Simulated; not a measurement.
# SrAgH: a trial structure relaxed, part 3 of 3

Where does SrAgH go from the start given, KLiTe type (P4/nmm, No. 129)?

DFT PBE, scalar-relativistic, plane waves, PAW. The steps go on from the part before.

### 4 Relaxing cell and atoms (candidate A)

Contents of input.yaml:

```yaml
crystal:
  lattice:
    - [3.795688644, 0.0, 0.0]
    - [0.0, 3.795688644, 0.0]
    - [0.0, 0.0, 8.9762941106]
  atoms:
    - { symbol: Sr, position: [0.5, 0.0, 0.6852193888] }
    - { symbol: Sr, position: [0.0, 0.5, 0.3147806112] }
    - { symbol: Ag, position: [0.0, 0.0, 0.0] }
    - { symbol: Ag, position: [0.5, 0.5, 0.0] }
    - { symbol: H, position: [0.5, 0.0, 0.4050305381] }
    - { symbol: H, position: [0.0, 0.5, 0.5949694619] }
basis:
  ecutwfc: 420
kpoints:
  mp_grid: { grid: [10, 10, 4] }
hamiltonian:
  xc: pbe
scf:
  occupations: { method: gaussian, width: 0.1 }
output:
  forces: true
  stress: true
  eigenvalues: true
relax:
  adjacent_minimum: "off"
  f_tol: 0.01
  max_steps: 80
  cell: { stress_tol: 0.05 }
```

On the command line:

```bash
dft run input.yaml --threads 1 --pin off --max-ram 2560MiB --backend cpu --events-out ev --progress --plain --runs-dir out
```

Output:

```text
Warning: RAYON_NUM_THREADS=1 ignored (pool sized by the plan → 1); use --threads N
Engine: dft, aarch64-unknown-linux-gnu
Pseudopotentials: kind: paw
Pseudopotential: Sr, paw, valence charge 10, recommended cutoff 420 eV (normal), Sr.paw
Pseudopotential: Ag, paw, valence charge 19, recommended cutoff 420 eV (normal), Ag.paw
Pseudopotential: H, paw, valence charge 1, recommended cutoff 420 eV (normal), H.paw
Functional definition: PBE
  parameter kappa = 0.804
  parameter beta = 0.06672455060314922
  exchange = pbe_x(kappa = kappa, mu = beta*pi^2/3)
  correlation = pbe_c(beta = beta)
Crystal: 6 atoms, lattice volume = 129.324 Å³
Basis set: ecut = 420 eV, 2533 PW (Γ), exchange–correlation on 54×54×120 points (8 copies of the dense FFT grid, shifted against one another)
Bands: 36, of which v1, the nominal top of the filled ones, is band 30 counted from 1 (29 counted from 0)
Symmetry: 16 space group operations
Space group: P4/nmm (ITA 129), of the structure as read, at distance tolerance 5.1e-5 Å
k-points: 63 of 400
Non-local potential: Sr, projectors of the file, l = 0: 3, l = 1: 2, l = 2: 2
Non-local potential: Ag, projectors of the file, l = 0: 3, l = 1: 2, l = 2: 2, l = 3: 1
Non-local potential: H, projectors of the file, l = 0: 2, l = 1: 1
PAW form: soft (Blöchl's): semilocal exchange-correlation on the pseudo side does not see the compensation charge
PAW one-centre angular grid: Sr, 110 points (default); XC on 64 Gauss nodes
PAW one-centre angular grid: Ag, 590 points (default); XC on 64 Gauss nodes
PAW one-centre angular grid: H, 110 points (default); XC on 64 Gauss nodes
Initial density: superposition of atomic densities (neutral atoms: chi_scale 0, normalization atom), corrected by the library's trained network
Initial wavefunctions: pseudopotential atomic-orbital guess
Functional: x = pbe(κ = 0.804, μ = 0.2195149727645171), c = pbe(β = 0.06672455060314922)
SCF iter   1: F=—  HF=-22302.611282 eV  |F-HF|=—  |Δ(HF+E_count)|=         —  Δρ=3.14e-3  dr2=8.82e-2  ethr=1.77e-3  ⟨swp⟩=8.6  Hψ=11033  notcnv=0
preconditioner: auto → Kerker (q_TF=auto, 2.401 Å⁻¹)  [metal: Δε(μ)=0.059 eV  Ē_g=10.276 eV  σ=0.100 eV  W_gap=0.31  n_scr=30 (ndim 8)  ℏωp=20.7 eV  f_vac=0.000  D(μ)=2.08/eV (n_scr^D=8)]
SCF iter   2: F=—  HF=-22302.610047 eV  |F-HF|=—  |Δ(HF+E_count)|=   1.24e-3  Δρ=2.30e-3  dr2=5.21e-2  ethr=1.47e-4  ⟨swp⟩=1.1  Hψ=2782  notcnv=0
SCF iter   3: F=—  HF=-22302.604219 eV  |F-HF|=—  |Δ(HF+E_count)|=   5.83e-3  Δρ=1.18e-3  dr2=1.67e-2  ethr=8.68e-5  ⟨swp⟩=1.6  Hψ=2232  notcnv=0
SCF iter   4: F=—  HF=-22302.602072 eV  |F-HF|=—  |Δ(HF+E_count)|=   2.15e-3  Δρ=5.41e-4  dr2=2.46e-3  ethr=2.78e-5  ⟨swp⟩=1.9  Hψ=2278  notcnv=0
SCF iter   5: F=—  HF=-22302.601772 eV  |F-HF|=—  |Δ(HF+E_count)|=   3.00e-4  Δρ=4.05e-4  dr2=4.91e-4  ethr=4.11e-6  ⟨swp⟩=2.1  Hψ=2869  notcnv=0  defer=2
SCF iter   6: F=—  HF=-22302.601704 eV  |F-HF|=—  |Δ(HF+E_count)|=   6.82e-5  Δρ=1.43e-4  dr2=4.16e-5  ethr=8.18e-7  ⟨swp⟩=2.0  Hψ=3197  notcnv=0  defer=5
SCF iter   7: F=—  HF=-22302.601681 eV  |F-HF|=—  |Δ(HF+E_count)|=   2.31e-5  Δρ=3.86e-5  dr2=2.59e-6  ethr=6.93e-8  ⟨swp⟩=2.1  Hψ=3515  notcnv=0  defer=11
SCF iter   8: F=—  HF=-22302.601681 eV  |F-HF|=—  |Δ(HF+E_count)|=   2.71e-7  Δρ=1.97e-5  dr2=9.35e-7  ethr=4.31e-9  ⟨swp⟩=2.4  Hψ=3941  notcnv=0  defer=11
SCF iter   9: F=-22302.601681 eV  HF=-22302.601681 eV  |F-HF|=4.33e-8  |Δ(HF+E_count)|=   1.11e-7  Δρ=4.66e-6  dr2=5.89e-8  ethr=1.67e-10  ⟨swp⟩=9.0  Hψ=11068  notcnv=0
SCF 1 converged in 9 iterations: F = -22302.601681 eV  dr2 = 5.89e-8
relax step   1: F+E_penalty+E_count = -22302.60168092 eV  Δ(F+E_penalty+E_count) = +0.000e0 eV  max|allowed force component| = 6.229e-2 eV/Å  Δτ_max = 0.0000 Å  P = -0.022 GPa  Ω = 129.324 Å³  (9 SCF iters, dr2 threshold 1.00e-7 eV, accepted)
Crystal: 6 atoms, lattice volume = 126.032 Å³
Basis set: ecut = 420 eV, 2437 PW (Γ), exchange–correlation on 54×54×120 points (8 copies of the dense FFT grid, shifted against one another)
Initial density: handed on by an earlier stage of this run
Initial wavefunctions: those handed on with the density
iter 1 solved again at ethr=8.05e-5 eV; its pass at ethr=3.10e-3 eV (dr2=4.83e-2 eV) is discarded
SCF iter   1: F=—  HF=-22302.565191 eV  |F-HF|=—  |Δ(HF+E_count)|=         —  Δρ=5.70e-3  dr2=5.35e-2  ethr=8.05e-5  ⟨swp⟩=2.6  Hψ=13333  notcnv=0
preconditioner: auto → Kerker (q_TF=auto, 2.411 Å⁻¹)  [metal: Δε(μ)=0.006 eV  Ē_g=10.364 eV  σ=0.100 eV  W_gap=0.03  n_scr=30 (ndim 8)  ℏωp=20.9 eV  f_vac=0.000  D(μ)=2.38/eV (n_scr^D=16)]
SCF iter   2: F=—  HF=-22302.554644 eV  |F-HF|=—  |Δ(HF+E_count)|=   1.05e-2  Δρ=2.50e-3  dr2=1.81e-2  ethr=8.05e-5  ⟨swp⟩=2.0  Hψ=2985  notcnv=0
SCF iter   3: F=—  HF=-22302.552081 eV  |F-HF|=—  |Δ(HF+E_count)|=   2.56e-3  Δρ=1.19e-3  dr2=8.88e-3  ethr=3.02e-5  ⟨swp⟩=1.3  Hψ=2616  notcnv=0
SCF iter   4: F=—  HF=-22302.550383 eV  |F-HF|=—  |Δ(HF+E_count)|=   1.70e-3  Δρ=5.44e-4  dr2=2.13e-3  ethr=1.48e-5  ⟨swp⟩=2.0  Hψ=3296  notcnv=0
SCF iter   5: F=—  HF=-22302.550047 eV  |F-HF|=—  |Δ(HF+E_count)|=   3.36e-4  Δρ=3.22e-4  dr2=2.00e-4  ethr=3.54e-6  ⟨swp⟩=2.1  Hψ=2967  notcnv=0
SCF iter   6: F=—  HF=-22302.550015 eV  |F-HF|=—  |Δ(HF+E_count)|=   3.23e-5  Δρ=9.45e-5  dr2=1.66e-5  ethr=3.34e-7  ⟨swp⟩=2.4  Hψ=3951  notcnv=0
SCF iter   7: F=—  HF=-22302.550016 eV  |F-HF|=—  |Δ(HF+E_count)|=   1.04e-6  Δρ=1.69e-5  dr2=7.15e-7  ethr=2.77e-8  ⟨swp⟩=2.0  Hψ=3119  notcnv=0
SCF iter   8: F=-22302.550016 eV  HF=-22302.550016 eV  |F-HF|=4.60e-8  |Δ(HF+E_count)|=   1.08e-7  Δρ=6.04e-6  dr2=8.92e-8  ethr=1.00e-9  ⟨swp⟩=8.0  Hψ=10097  notcnv=0
SCF 2 converged in 8 iterations: F = -22302.550016 eV  dr2 = 8.92e-8
relax step   2: F+E_penalty+E_count = -22302.55001578 eV  Δ(F+E_penalty+E_count) = +5.167e-2 eV  max|allowed force component| = 5.237e-1 eV/Å  Δτ_max = 0.0991 Å  P = +1.200 GPa  Ω = 126.032 Å³  energy of the carried Pulay correction = +9.746e-4 eV  (8 SCF iters, dr2 threshold 6.00e-7 eV, rejected (line search))
Crystal: 6 atoms, lattice volume = 128.928 Å³
Basis set: ecut = 420 eV, 2501 PW (Γ), exchange–correlation on 54×54×120 points (8 copies of the dense FFT grid, shifted against one another)
iter 1 solved again at ethr=6.19e-5 eV; its pass at ethr=3.10e-3 eV (dr2=3.71e-2 eV) is discarded
SCF iter   1: F=—  HF=-22302.617586 eV  |F-HF|=—  |Δ(HF+E_count)|=         —  Δρ=4.69e-3  dr2=3.84e-2  ethr=6.19e-5  ⟨swp⟩=2.5  Hψ=13181  notcnv=0
preconditioner: auto → Kerker (q_TF=auto, 2.402 Å⁻¹)  [metal: Δε(μ)=0.009 eV  Ē_g=10.279 eV  σ=0.100 eV  W_gap=0.05  n_scr=30 (ndim 8)  ℏωp=20.7 eV  f_vac=0.000  D(μ)=2.14/eV (n_scr^D=8)]
SCF iter   2: F=—  HF=-22302.610118 eV  |F-HF|=—  |Δ(HF+E_count)|=   7.47e-3  Δρ=2.06e-3  dr2=1.33e-2  ethr=6.19e-5  ⟨swp⟩=2.0  Hψ=3077  notcnv=0
SCF iter   3: F=—  HF=-22302.608321 eV  |F-HF|=—  |Δ(HF+E_count)|=   1.80e-3  Δρ=9.87e-4  dr2=6.38e-3  ethr=2.22e-5  ⟨swp⟩=1.5  Hψ=2787  notcnv=0
SCF iter   4: F=—  HF=-22302.607186 eV  |F-HF|=—  |Δ(HF+E_count)|=   1.13e-3  Δρ=4.39e-4  dr2=1.25e-3  ethr=1.06e-5  ⟨swp⟩=2.2  Hψ=3361  notcnv=0
SCF iter   5: F=—  HF=-22302.607010 eV  |F-HF|=—  |Δ(HF+E_count)|=   1.76e-4  Δρ=2.28e-4  dr2=9.68e-5  ethr=2.08e-6  ⟨swp⟩=2.1  Hψ=3001  notcnv=0
SCF iter   6: F=—  HF=-22302.606977 eV  |F-HF|=—  |Δ(HF+E_count)|=   3.36e-5  Δρ=6.54e-5  dr2=8.27e-6  ethr=1.61e-7  ⟨swp⟩=2.2  Hψ=3845  notcnv=0
SCF iter   7: F=—  HF=-22302.606975 eV  |F-HF|=—  |Δ(HF+E_count)|=   1.16e-6  Δρ=1.17e-5  dr2=3.91e-7  ethr=1.38e-8  ⟨swp⟩=2.0  Hψ=3143  notcnv=0
SCF iter   8: F=—  HF=-22302.606973 eV  |F-HF|=—  |Δ(HF+E_count)|=   2.94e-6  Δρ=4.31e-6  dr2=4.48e-8  ethr=6.51e-10  ⟨swp⟩=2.1  Hψ=3421  notcnv=0
SCF iter   9: F=—  HF=-22302.606973 eV  |F-HF|=—  |Δ(HF+E_count)|=   2.59e-9  Δρ=1.11e-6  dr2=2.62e-9  ethr=7.47e-11  ⟨swp⟩=2.0  Hψ=3036  notcnv=0
SCF iter  10: F=—  HF=-22302.606973 eV  |F-HF|=—  |Δ(HF+E_count)|=  8.08e-10  Δρ=3.84e-7  dr2=2.61e-10  ethr=4.37e-12  ⟨swp⟩=2.0  Hψ=3301  notcnv=0
SCF iter  11: F=-22302.606973 eV  HF=-22302.606973 eV  |F-HF|=7.28e-12  |Δ(HF+E_count)|=  1.38e-10  Δρ=1.13e-7  dr2=1.71e-11  ethr=1.00e-12  ⟨swp⟩=6.1  Hψ=9349  notcnv=0
SCF 3 converged in 11 iterations: F = -22302.606973 eV  dr2 = 1.71e-11
relax step   3: F+E_penalty+E_count = -22302.60697251 eV  Δ(F+E_penalty+E_count) = -5.292e-3 eV  max|allowed force component| = 2.300e-2 eV/Å  Δτ_max = 0.0168 Å  P = +0.060 GPa  Ω = 128.928 Å³  energy of the carried Pulay correction = +1.158e-4 eV  (11 SCF iters, accepted)
Crystal: 6 atoms, lattice volume = 128.735 Å³
iter 1 solved again at ethr=2.27e-6 eV; its pass at ethr=3.10e-3 eV (dr2=1.36e-3 eV) is discarded
SCF iter   1: F=—  HF=-22302.608120 eV  |F-HF|=—  |Δ(HF+E_count)|=         —  Δρ=4.62e-4  dr2=1.40e-3  ethr=2.27e-6  ⟨swp⟩=2.3  Hψ=12849  notcnv=0
preconditioner: auto → Kerker (q_TF=auto, 2.402 Å⁻¹)  [metal: Δε(μ)=0.008 eV  Ē_g=10.242 eV  σ=0.100 eV  W_gap=0.05  n_scr=30 (ndim 8)  ℏωp=20.7 eV  f_vac=0.000  D(μ)=2.16/eV (n_scr^D=8)]
SCF iter   2: F=—  HF=-22302.608011 eV  |F-HF|=—  |Δ(HF+E_count)|=   1.09e-4  Δρ=2.90e-4  dr2=7.47e-4  ethr=2.27e-6  ⟨swp⟩=1.0  Hψ=2268  notcnv=0
SCF iter   3: F=—  HF=-22302.607888 eV  |F-HF|=—  |Δ(HF+E_count)|=   1.23e-4  Δρ=1.78e-4  dr2=1.40e-4  ethr=1.25e-6  ⟨swp⟩=2.0  Hψ=2501  notcnv=0
SCF iter   4: F=—  HF=-22302.607853 eV  |F-HF|=—  |Δ(HF+E_count)|=   3.42e-5  Δρ=7.98e-5  dr2=1.69e-5  ethr=2.34e-7  ⟨swp⟩=2.2  Hψ=3163  notcnv=0
SCF iter   5: F=—  HF=-22302.607852 eV  |F-HF|=—  |Δ(HF+E_count)|=   1.67e-6  Δρ=2.32e-5  dr2=9.38e-7  ethr=2.81e-8  ⟨swp⟩=2.1  Hψ=3041  notcnv=0
SCF iter   6: F=-22302.607852 eV  HF=-22302.607852 eV  |F-HF|=4.98e-8  |Δ(HF+E_count)|=   2.43e-7  Δρ=7.25e-6  dr2=1.77e-7  ethr=3.51e-10  ⟨swp⟩=7.1  Hψ=10324  notcnv=0
SCF 4 converged in 6 iterations: F = -22302.607852 eV  dr2 = 1.77e-7
relax step   4: F+E_penalty+E_count = -22302.60785193 eV  Δ(F+E_penalty+E_count) = -8.794e-4 eV  max|allowed force component| = 2.114e-2 eV/Å  Δτ_max = 0.0077 Å  P = +0.076 GPa  Ω = 128.735 Å³  energy of the carried Pulay correction = +1.724e-4 eV  (6 SCF iters, dr2 threshold 2.11e-7 eV, accepted)
Crystal: 6 atoms, lattice volume = 129.056 Å³
Basis set: ecut = 420 eV, 2509 PW (Γ), exchange–correlation on 54×54×120 points (8 copies of the dense FFT grid, shifted against one another)
iter 1 solved again at ethr=2.10e-6 eV; its pass at ethr=3.10e-3 eV (dr2=1.26e-3 eV) is discarded
SCF iter   1: F=—  HF=-22302.608231 eV  |F-HF|=—  |Δ(HF+E_count)|=         —  Δρ=4.41e-4  dr2=1.36e-3  ethr=2.10e-6  ⟨swp⟩=3.0  Hψ=12002  notcnv=0
preconditioner: auto → Kerker (q_TF=auto, 2.401 Å⁻¹)  [metal: Δε(μ)=0.012 eV  Ē_g=10.261 eV  σ=0.100 eV  W_gap=0.07  n_scr=30 (ndim 8)  ℏωp=20.7 eV  f_vac=0.000  D(μ)=2.15/eV (n_scr^D=8)]
SCF iter   2: F=—  HF=-22302.608110 eV  |F-HF|=—  |Δ(HF+E_count)|=   1.20e-4  Δρ=2.46e-4  dr2=6.12e-4  ethr=2.10e-6  ⟨swp⟩=1.0  Hψ=2269  notcnv=0
SCF iter   3: F=—  HF=-22302.608029 eV  |F-HF|=—  |Δ(HF+E_count)|=   8.18e-5  Δρ=1.59e-4  dr2=1.76e-4  ethr=1.02e-6  ⟨swp⟩=1.6  Hψ=2318  notcnv=0
SCF iter   4: F=—  HF=-22302.607998 eV  |F-HF|=—  |Δ(HF+E_count)|=   3.07e-5  Δρ=6.17e-5  dr2=1.15e-5  ethr=2.94e-7  ⟨swp⟩=2.1  Hψ=2920  notcnv=0
SCF iter   5: F=—  HF=-22302.607975 eV  |F-HF|=—  |Δ(HF+E_count)|=   2.25e-5  Δρ=2.88e-5  dr2=1.28e-6  ethr=1.91e-8  ⟨swp⟩=2.0  Hψ=3212  notcnv=0
SCF iter   6: F=—  HF=-22302.607975 eV  |F-HF|=—  |Δ(HF+E_count)|=   1.90e-7  Δρ=7.83e-6  dr2=1.48e-7  ethr=2.14e-9  ⟨swp⟩=2.0  Hψ=4006  notcnv=0
SCF iter   7: F=-22302.607975 eV  HF=-22302.607975 eV  |F-HF|=1.35e-10  |Δ(HF+E_count)|=   2.36e-8  Δρ=2.04e-6  dr2=1.09e-8  ethr=7.72e-11  ⟨swp⟩=6.4  Hψ=9632  notcnv=0
SCF 5 converged in 7 iterations: F = -22302.607975 eV  dr2 = 1.09e-8
relax step   5: F+E_penalty+E_count = -22302.60797513 eV  Δ(F+E_penalty+E_count) = -1.232e-4 eV  max|allowed force component| = 5.244e-3 eV/Å  Δτ_max = 0.0073 Å  P = -0.005 GPa  Ω = 129.056 Å³  energy of the carried Pulay correction = +7.842e-5 eV  (7 SCF iters, dr2 threshold 4.63e-8 eV, accepted)
Initial wavefunctions: pseudopotential atomic-orbital guess (no wavefunctions were taken with the density)
iter 1 solved again at ethr=1.93e-6 eV; its pass at ethr=3.10e-3 eV (dr2=1.16e-3 eV) is discarded
SCF iter   1: F=—  HF=-22302.607915 eV  |F-HF|=—  |Δ(HF+E_count)|=         —  Δρ=3.08e-5  dr2=1.16e-7  ethr=1.93e-6  ⟨swp⟩=3.1  Hψ=16709  notcnv=0
eigensolver tolerance schedule: the retry pair's looser diagonalisation over-reported the residual by 10020.10 of it (diagonalisation noise at an unbounded share of the residual, at the tolerance the schedule requests for it); recorded, not acted on — ethr = c·dr2/N_el stays at c = 1.0e-1
preconditioner: auto → Kerker (q_TF=auto, 2.401 Å⁻¹)  [metal: Δε(μ)=0.004 eV  Ē_g=10.249 eV  σ=0.100 eV  W_gap=0.02  n_scr=30 (ndim 8)  ℏωp=20.7 eV  f_vac=0.000  D(μ)=2.16/eV (n_scr^D=8)]
SCF iter   2: F=—  HF=-22302.607898 eV  |F-HF|=—  |Δ(HF+E_count)|=   1.66e-5  Δρ=1.58e-5  dr2=3.66e-8  ethr=1.93e-10  ⟨swp⟩=3.8  Hψ=5744  notcnv=0
SCF iter   3: F=—  HF=-22302.607901 eV  |F-HF|=—  |Δ(HF+E_count)|=   2.40e-6  Δρ=4.01e-6  dr2=5.72e-9  ethr=6.11e-11  ⟨swp⟩=2.5  Hψ=3639  notcnv=0
SCF iter   4: F=—  HF=-22302.607901 eV  |F-HF|=—  |Δ(HF+E_count)|=   1.44e-7  Δρ=7.04e-7  dr2=1.57e-9  ethr=9.53e-12  ⟨swp⟩=2.0  Hψ=3151  notcnv=0
SCF iter   5: F=—  HF=-22302.607901 eV  |F-HF|=—  |Δ(HF+E_count)|=  5.46e-11  Δρ=4.42e-7  dr2=8.33e-10  ethr=2.62e-12  ⟨swp⟩=2.1  Hψ=3282  notcnv=0
SCF iter   6: F=—  HF=-22302.607901 eV  |F-HF|=—  |Δ(HF+E_count)|=  2.18e-11  Δρ=2.33e-7  dr2=1.28e-10  ethr=1.39e-12  ⟨swp⟩=2.5  Hψ=3439  notcnv=0
SCF iter   7: F=-22302.607901 eV  HF=-22302.607901 eV  |F-HF|=2.18e-11  |Δ(HF+E_count)|=    0.00e0  Δρ=1.19e-7  dr2=3.11e-11  ethr=1.00e-12  ⟨swp⟩=5.6  Hψ=8505  notcnv=0
SCF 6 converged in 7 iterations: F = -22302.607901 eV  dr2 = 3.11e-11
relax step   6: F+E_penalty+E_count = -22302.60790103 eV  Δ(F+E_penalty+E_count) = +7.410e-5 eV  max|allowed force component| = 5.219e-3 eV/Å  Δτ_max = 0.0000 Å  P = -0.005 GPa  Ω = 129.056 Å³  stress off target by 1.08e-2 GPa  SCF on the basis re-selected at this cell (its energy is not comparable with the rows above)  (7 SCF iters)
basis re-selected at this cell: Δ(F+E_penalty+E_count) = +7.410e-5 eV, ΔP = -0.000 GPa vs the last step (what re-selecting the basis moved, of the pressure what is left beyond the Pulay correction that the steps carried, after the strain that the cell walked since its last selection, with what the two solves' SCF thresholds leave and, on support functions, any second-order correction that the steps lacked; it is no measure of the basis error at this ecutwfc). This SCF's stress stands 1.08e-2 GPa from its target on what of the cell is left free (relax.cell.stress_tol is 5.00e-2 GPa) and its largest allowed force component is 5.22e-3 eV/Å (relax.f_tol is 1.00e-2 eV/Å): within both
SCF converged after 7 iterations
Free energy (F): -22302.607901 eV
Harris-Foulkes:  -22302.607901 eV  (|F-HF|=2.18e-11)
Internal energy: -22302.597104 eV  (E = F + TS)
E sigma→0 (E₀):  -22302.602502 eV
Entropy (-TS):   -0.010797 eV (-1.800 meV/atom)
Fermi energy:    9.269416 eV
--- Per-component energies (eV) ---
  E_band       = -960.973176
  E_kinetic    = 1568.901703
  E_local      = -11324.327702  (includes V_loc(G=0)·N_el)
  E_nonlocal   = 564.622870
  E_hartree    = 4974.998918
  E_xc         = -733.577523
  E_vxc        = -816.004738  (∫ρ·V_xc dr)
  E_paw        = -13193.089226  (= ΣΔE_a)
  E_vpaw       = -904.161226  (= ΣTr[D̂ρ^β])
  E_aug_tail   = -0.001576  (compensation charges beyond the density's cutoff)
  E_ewald      = -4160.124567
  E_smearing   = -0.010797  (= −TS)
  E_closure    = 0.000000  (closes the sum)
  Σ components = -22302.607901   (vs F -22302.607901, Δ=0.00e0)
--- Forces (eV/Å), atoms counted from 1 ---
  atom   1  Sr    -0.00000000    -0.00000000     0.00123553
  atom   2  Sr     0.00000000     0.00000000    -0.00123553
  atom   3  Ag    -0.00000000    -0.00000000     0.00000000
  atom   4  Ag     0.00000000     0.00000000    -0.00000000
  atom   5  H     -0.00000000    -0.00000000    -0.00521916
  atom   6  H      0.00000000     0.00000000     0.00521916
  max |Σ_I F_I| component: 3.47e-18 eV/Å
--- Stress (GPa, compression-positive) ---
       -0.010779       0.000000      -0.000000
        0.000000      -0.010779      -0.000000
       -0.000000      -0.000000       0.006616
  P = ⅓ Tr σ = -0.0050 GPa (-0.050 kbar)
--- Band table (eV; the first three rows and the last of 63) ---
  k-point 0: bands = ["-82.8798", "-82.8494", "-46.4021", "-46.4021", "-46.3811", "-46.3474", "-46.2347", "-46.2347", "-27.0757", "-27.0652", "-9.0967", "-8.9984", "-8.9984", "-8.9722", "-8.9722", "-8.9493", "2.8629", "3.1211", "3.1964", "3.4506", "4.2487", "4.2487", "5.1151", "5.1974", "5.2890", "5.5614", "5.5614", "6.2113", "7.0245", "8.5618", "10.1912", "10.5594", "10.8248", "12.1695", "12.1695", "13.9843"]
  k-point 1: bands = ["-82.8798", "-82.8494", "-46.4021", "-46.4021", "-46.3811", "-46.3474", "-46.2347", "-46.2347", "-27.0756", "-27.0653", "-9.0930", "-8.9987", "-8.9987", "-8.9719", "-8.9719", "-8.9533", "2.9317", "3.1211", "3.1971", "3.4809", "4.2483", "4.2483", "4.5954", "5.2901", "5.5616", "5.5616", "5.5758", "6.2113", "7.0245", "8.6545", "10.0774", "10.6932", "11.0381", "12.3213", "12.3213", "13.4738"]
  k-point 2: bands = ["-82.8798", "-82.8494", "-46.4021", "-46.4021", "-46.3811", "-46.3474", "-46.2347", "-46.2347", "-27.0755", "-27.0654", "-9.0889", "-8.9990", "-8.9990", "-8.9716", "-8.9716", "-8.9576", "3.0076", "3.1211", "3.1970", "3.5408", "4.2479", "4.2479", "4.2796", "5.2911", "5.5618", "5.5618", "5.7137", "6.2113", "7.0245", "8.7474", "9.9999", "10.7911", "11.3621", "12.7429", "12.7429", "12.7904"]
  k-point 62: bands = ["-82.8645", "-82.8645", "-46.4207", "-46.4207", "-46.3640", "-46.3640", "-46.2199", "-46.2199", "-27.0290", "-27.0290", "-9.2790", "-9.2790", "-9.2337", "-9.2337", "-8.9462", "-8.9462", "3.5826", "3.5826", "3.7714", "3.7714", "5.1104", "5.1104", "5.2047", "5.2047", "5.3471", "5.3471", "5.7150", "5.7150", "9.1263", "9.1263", "9.7276", "9.7276", "10.5625", "10.5625", "11.6130", "11.6130"]
--- Relaxed structure (5 steps of the walk, 4 accepted, 1 SCFs on fresh bases) ---
  F+E_penalty+E_count = -22302.60790103 eV   max|allowed force component| = 5.219e-3 eV/Å   (the final SCF, on the basis selected at the relaxed cell)
  cell:  # Å, volume = 129.0557 Å³
    - [3.8143205711258323, -4.517397871084342e-35, 1.8069544779443773e-34]
    - [-4.517397871084342e-35, 3.8143205711258323, 7.227836593734947e-35]
    - [2.5639265975638767e-34, 1.7092863280890897e-34, 8.870393569658852]
  atoms:
    - { symbol: Sr, position: [0.5, -4.334036100224358e-35, 0.6867180214035794] }
    - { symbol: Sr, position: [1.0571105311474765e-35, 0.5, 0.3132819785964208] }
    - { symbol: Ag, position: [-2.4947162456876343e-34, 1.4693439461736236e-34, 2.68196696857466e-36] }
    - { symbol: Ag, position: [0.5, 0.5, 2.1455735748597284e-35] }
    - { symbol: H, position: [0.5, -8.139531212616477e-35, 0.404151312756756] }
    - { symbol: H, position: [2.515853862579567e-34, 0.5, 0.5958486872432444] }
```

Run time: 3.3 min. Hardware: 1 thread of Arm Neoverse N1, shared host; peak memory 0.5 GiB.

Step by step:

```
step  energy from step 1 (eV/cell)  largest force component (eV/Å)  pressure (GPa)  volume (Å³)
   1                        0.0000                          0.0623           -0.02       129.32
   2                        0.0517                          0.5237            1.20       126.03
   3                       -0.0053                          0.0230            0.06       128.93
   4                       -0.0062                          0.0211            0.08       128.74
   5                       -0.0063                          0.0052            0.00       129.06
   6                       -0.0062                          0.0052            0.00       129.06
```

Step 1 is the start. Step 6 repeats the geometry before it on a plane-wave basis chosen anew for that cell, so its energy need not be comparable with the rows above. Step 2 was tried and not accepted.

|  | before | after | change |
| --- | --- | --- | --- |
| a (Å) | 3.796 | 3.814 | +0.5 % |
| b (Å) | 3.796 | 3.814 | +0.5 % |
| c (Å) | 8.976 | 8.870 | -1.2 % |
| volume (Å³/atom) | 21.55 | 21.51 | -0.2 % |
| shortest distance (Å) | 2.515 | 2.506 | -0.3 % |
| space group (0.01 Å) | P4/nmm | P4/nmm | same |

Forces and stress were held to the start's 16 operations: a distortion of lower symmetry was not tested.

### 5 Ranking

What follows sums up all 3 parts.

Formation energies count from the elements, computed with the same settings in runs not shown here.

Rows marked E are candidates relaxed earlier by the same steps.

| candidate | start | space group at the end | atoms | volume (Å³/atom) | energy above the lowest (meV/atom) | gap on the mesh (eV) | formation energy (eV/atom) |
| --- | --- | --- | --- | --- | --- | --- | --- |
| A | KLiTe type (P4/nmm, No. 129) | P4/nmm | 6 | 21.51 | 0.0 | 0.00 | -0.219 |
| E1 | ZrSiTe type (P4/nmm, No. 129) | P4/nmm | 6 | 21.51 | 0.0 | 0.00 | -0.219 |

A and E1 end within 0.1 meV/atom of each other in the same space group, most likely the same structure. The ranking holds among these candidates alone. With -0.22 eV/atom the lowest lies under the elements, which doesn't yet make it stable against other compounds of them.
